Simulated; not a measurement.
# Relaxation of MnF2

Wanted: the geometry at rest of MnF2 (a borrowed structure type, volume estimated), relaxing the atoms in a fixed cell, and its electronic structure there.

Method: DFT, PBE, with U_eff = 1.91 eV on Mn d, spin-orbit coupling, plane waves, PAW.

## 1. The cell

The structure is tetragonal, space group P4_2/mnm (No. 136). Conventional cell: a = 4.789 Å, b = 4.789 Å, c = 3.176 Å, α = 90.00°, β = 90.00°, γ = 90.00°. Mn (site symmetry mmm) is surrounded by 6 F at 2.04 to 2.08 Å. F (site symmetry m2m) has 3 Mn at 2.04 to 2.08 Å as nearest neighbours.

Its coordinates follow in the input file.

It starts from an earlier solution of the starting cell (checkpoint.read).

## 2. Relaxing

Input file input.yaml:

```yaml
crystal:
  lattice:
    - [4.788564, 0.0, 0.0]
    - [0.0, 4.788564, 0.0]
    - [0.0, 0.0, 3.17583]
  atoms:
    - { symbol: Mn, position: [0.0, 0.0, 0.0], spin: 4.5, spin_axis: [0.0, 0.0, 1.0] }
    - { symbol: Mn, position: [0.5, 0.5, 0.5], spin: -4.5, spin_axis: [0.0, 0.0, 1.0] }
    - { symbol: F, position: [0.3012, 0.3012, 0.0] }
    - { symbol: F, position: [0.1988, 0.8012, 0.5] }
    - { symbol: F, position: [0.6988, 0.6988, 0.0] }
    - { symbol: F, position: [0.8012, 0.1988, 0.5] }
kpoints:
  mp_grid: { grid: [4, 4, 6], shift: [0, 0, 0] }
magnetization:
  noncollinear: true
  spin_orbit: true
scf:
  occupations: { method: fermi_dirac }
  lower_state_search: "off"
hamiltonian:
  pseudopotentials: { kind: paw_fr }
  xc: pbe
  hubbard:
    projectors: all-electron-ortho-atomic
    sites: [{ species: Mn, l: d, u_eff: 1.91 }]
basis:
  ecutwfc: 420
  fft_grid_basis: typed
relax:
  max_steps: 40
  f_tol: 0.03
output:
  forces: true
  stress: true
  eigenvalues: true
  bader: true
  populations: true
  elf: true
  write_potential: true
  volumetric_format: npy
  dos:
    e_range: [-12, 8]
    de: 0.05
    projected: { site_lists: { F: [F], Mn: [Mn] } }
    method: { smearing: { sigma: 0.1, scheme: gaussian } }
  write_density: true
checkpoint:
  read: saved_state
```

On the command line:

```console
$ dft run input.yaml --threads 2 --pin off --max-ram 2560MiB --backend cpu --events-out ev --progress --plain --runs-dir out
```

What does the calculation give? Wanted: moves; energy gained; largest move; pressure left in the fixed cell; gap; least direct gap; Bader charges; net moment; largest moment.

As calculated:

```
                            quantity                        value
                               moves                            0
                       energy gained                 0.0 meV/atom
                        largest move                       0.00 Å
space group (0.01 Å), before / after          P4_2/mnm / P4_2/mnm
     pressure left in the fixed cell                     13.5 GPa
                          gap (mesh)            2.97 eV, indirect
                    least direct gap                      3.03 eV
                       Bader charges          Mn +1.61, F -0.80 e
                          net moment             0.00 μB per cell
                      largest moment  4.59 μB on Mn (Bader basin)
```

**Reading.** In the fixed cell the atoms end where they began within the cell. The fixed cell still holds a mean pressure of 13.5 GPa, so it would expand if let free. The run held to 8 symmetry operations, so a lower structure without them is not ruled out. There is a gap of 2.97 eV, with the least direct gap at 3.03 eV; within 0.7 eV of the edges the states project mainly on Mn d (73 %) and F p (24 %) below and Mn s (69 %) and F s (17 %) above. Mn loses most charge (+1.61 e on average) and F gains most (-0.80 e). The largest spin moment is 4.59 μB on Mn, and the net moment 0.00 μB per cell.

Limits of this run: one start, so the state may not be the lowest; the SCF threshold is loose for a stress.

Run time: the run behind this (6 atoms in its input) took 72 s on 2 threads (processor not recorded). The program was a development build.
